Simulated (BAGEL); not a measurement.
# BSiNH2ClF (SMILES F[Si]1(Cl)BN1) at HF/6-31G(d) (density fitting with qzvpp-jkfit, spherical functions)

What is the vertical singlet–triplet gap of BSiNH2ClF at HF/6-31G* (density fitting with qzvpp-jkfit, spherical functions)? 

The calculation is run with BAGEL 1.2.2.

1 further run of the same task is left out (set aside as unsound or not needed).

**1. Starting point**

BSiNH2ClF: 7 atoms, total charge 0, spin state singlet. SMILES: `F[Si]1(Cl)BN1`. The coordinates come from a PBE0-D4/def2-TZVP relaxation.

Bond lengths: F1–Si2 1.589 Å, Si2–Cl3 2.036 Å, Si2–B4 1.896 Å, Si2–N5 1.717 Å, B4–N5 1.402 Å, B4–H6 1.186 Å, N5–H7 1.011 Å. Some angles: F1–Si2–Cl3 104.6°, F1–Si2–B4 126.6°, F1–Si2–N5 115.8°, Cl3–Si2–B4 128.7°, Cl3–Si2–N5 116.7°, B4–Si2–N5 45.3°, Si2–B4–N5 60.6°, Si2–N5–B4 74.1°, Si2–B4–H6 164.3°, N5–B4–H6 135.1°.

**2. The energy at HF/6-31G(d) (density fitting with qzvpp-jkfit, spherical functions)**

Input file hf.json:

```json
{ "bagel": [

{
  "title": "molecule",
  "basis": "6-31gs.json",
  "df_basis": "qzvpp-jkfit",
  "angstrom": true,
  "geometry": [
    { "atom": "F", "xyz": [      -0.412200,      -2.179200,      -0.210300 ] },
    { "atom": "Si", "xyz": [      -0.003600,      -0.782500,       0.428000 ] },
    { "atom": "Cl", "xyz": [       1.448800,      -1.240300,       1.779600 ] },
    { "atom": "B", "xyz": [      -0.771300,       0.907300,       0.039600 ] },
    { "atom": "N", "xyz": [       0.347500,       0.475500,      -0.686800 ] },
    { "atom": "H", "xyz": [      -1.454900,       1.876800,       0.033100 ] },
    { "atom": "H", "xyz": [       0.906900,       0.874400,      -1.428900 ] }
  ]
},

{
  "title": "hf"
},

{
  "title": "print",
  "file": "orbitals.molden",
  "orbitals": true
}

]}
```

The basis set 6-31G* is read from a file made from the Basis Set Exchange's data (not shown).

Command:

```bash
$ BAGEL_NUM_THREADS=1 BAGEL hf.json > hf.out
```

Standard output:

```text
* using 1 threads per process

  ===============================================================
  ===============================================================

  *** Geometry ***

  { "atom" : "F", "xyz" : [     -0.778945,     -4.118091,     -0.397409 ] },
  { "atom" : "Si", "xyz" : [     -0.006803,     -1.478711,      0.808803 ] },
  { "atom" : "Cl", "xyz" : [      2.737835,     -2.343827,      3.362957 ] },
  { "atom" : "B", "xyz" : [     -1.457546,      1.714549,      0.074833 ] },
  { "atom" : "N", "xyz" : [      0.656680,      0.898565,     -1.297864 ] },
  { "atom" : "H", "xyz" : [     -2.749363,      3.546638,      0.062550 ] },
  { "atom" : "H", "xyz" : [      1.713793,      1.652377,     -2.700230 ] },

  Number of auxiliary basis functions:      521

  Since a DF basis is specified, we compute 2- and 3-index integrals:
    o Being stored without compression. Storage requirement is 0.028 GB

  Number of basis functions:       82
  Number of electrons      :       54

    * METHOD: MOLECULE                             0.81

  *** RHF ***

  === Nuclear Repulsion ===
   267.5357598606

      * DIIS with orbital gradients will be used.

  === RHF iteration (6-31gs.json) ===
      0       -927.99104873          0.02190762           0.19
      1       -928.15303747          0.01437201           0.15
      2       -928.24240337          0.00139869           0.17
      3       -928.24417283          0.00039199           0.16
      4       -928.24429921          0.00010604           0.16
      5       -928.24431140          0.00004324           0.16
      6       -928.24431316          0.00001562           0.16
      7       -928.24431353          0.00000362           0.17
      8       -928.24431355          0.00000135           0.16
      9       -928.24431356          0.00000055           0.16
     10       -928.24431356          0.00000022           0.15
     11       -928.24431356          0.00000010           0.14
     12       -928.24431356          0.00000003           0.14
     13       -928.24431356          0.00000001           0.15
     14       -928.24431356          0.00000000           0.17
    * SCF iteration converged.

    * Permanent dipole moment:
           (    0.047428,    -0.786385,     0.520474) a.u.

    * METHOD: HF                                   2.87

    * METHOD: PRINT                                0.01

  ===============================================================
```

Run time: 4.2 s. Hardware: 1 thread of Intel Xeon at 2.50GHz (Skylake/Cascade Lake), shared host.

**3. The triplet, same level**

Input file job.json:

```json
{ "bagel": [

{
  "title": "molecule",
  "basis": "6-31gs.json",
  "df_basis": "qzvpp-jkfit",
  "angstrom": true,
  "geometry": [
    { "atom": "F", "xyz": [      -0.412200,      -2.179200,      -0.210300 ] },
    { "atom": "Si", "xyz": [      -0.003600,      -0.782500,       0.428000 ] },
    { "atom": "Cl", "xyz": [       1.448800,      -1.240300,       1.779600 ] },
    { "atom": "B", "xyz": [      -0.771300,       0.907300,       0.039600 ] },
    { "atom": "N", "xyz": [       0.347500,       0.475500,      -0.686800 ] },
    { "atom": "H", "xyz": [      -1.454900,       1.876800,       0.033100 ] },
    { "atom": "H", "xyz": [       0.906900,       0.874400,      -1.428900 ] }
  ]
},

{
  "title": "uhf",
  "nopen": 2
},

{
  "title": "print",
  "file": "orbitals.molden",
  "orbitals": true
}

]}
```

The basis set 6-31G* is read from a file made from the Basis Set Exchange's data (not shown).

Command:

```bash
$ BAGEL_NUM_THREADS=1 BAGEL job.json > job.out
```

Standard output:

```text
* using 1 threads per process

  ===============================================================
  ===============================================================

  *** Geometry ***

  { "atom" : "F", "xyz" : [     -0.778945,     -4.118091,     -0.397409 ] },
  { "atom" : "Si", "xyz" : [     -0.006803,     -1.478711,      0.808803 ] },
  { "atom" : "Cl", "xyz" : [      2.737835,     -2.343827,      3.362957 ] },
  { "atom" : "B", "xyz" : [     -1.457546,      1.714549,      0.074833 ] },
  { "atom" : "N", "xyz" : [      0.656680,      0.898565,     -1.297864 ] },
  { "atom" : "H", "xyz" : [     -2.749363,      3.546638,      0.062550 ] },
  { "atom" : "H", "xyz" : [      1.713793,      1.652377,     -2.700230 ] },

  Number of auxiliary basis functions:      521

  Since a DF basis is specified, we compute 2- and 3-index integrals:
    o Being stored without compression. Storage requirement is 0.028 GB

  Number of basis functions:       82
  Number of electrons      :       54

    * METHOD: MOLECULE                             0.86

  *** Open-shell HF ***

  === Nuclear Repulsion ===
   267.5357598606

      * DIIS with orbital gradients will be used.

  === UHF iteration (6-31gs.json) ===
      0       -927.79446685          0.04383281           0.36
      1       -927.97815279          0.02795857           0.31
      2       -928.03790579          0.01705045           0.31
      3       -928.07330068          0.00149938           0.27
      4       -928.07453390          0.00064885           0.35
      5       -928.07486845          0.00032398           0.34
      6       -928.07506450          0.00014742           0.28
      7       -928.07512500          0.00008964           0.33
      8       -928.07514826          0.00006595           0.36
      9       -928.07516744          0.00004989           0.34
[... 19 lines of this table left out ...]
     29       -928.07521160          0.00000002           0.33
     30       -928.07521160          0.00000001           0.32
     31       -928.07521160          0.00000001           0.33
     32       -928.07521160          0.00000001           0.31
    * SCF iteration converged.

    * S^2 (UHF) is 2.0150

    * Permanent dipole moment:
           (   -0.122840,    -0.031784,     0.058641) a.u.

    * METHOD: UHF                                 11.61

    * METHOD: PRINT                                0.02

  ===============================================================
```

Run time: 13 s. Hardware: 1 thread of Intel Xeon at 2.50GHz (Skylake/Cascade Lake), shared host.

**4. Results**

At HF/6-31G* (density fitting with qzvpp-jkfit, spherical functions):

| quantity | value |
| --- | --- |
| singlet: total energy | -928.24431 Eh |
| singlet: dipole moment | 2.40 D |
| singlet: HOMO energy | -10.45 eV |
| singlet: LUMO energy | 3.27 eV |
| singlet: HOMO–LUMO gap | 13.72 eV |
| triplet: total energy | -928.07521 Eh |
| triplet: dipole moment | 0.36 D |
| triplet: ⟨S²⟩ | 2.015 |
| vertical energy of the triplet above the singlet | 4.601 eV |

At this shape the triplet lies 4.60 eV (444 kJ/mol) above the singlet.
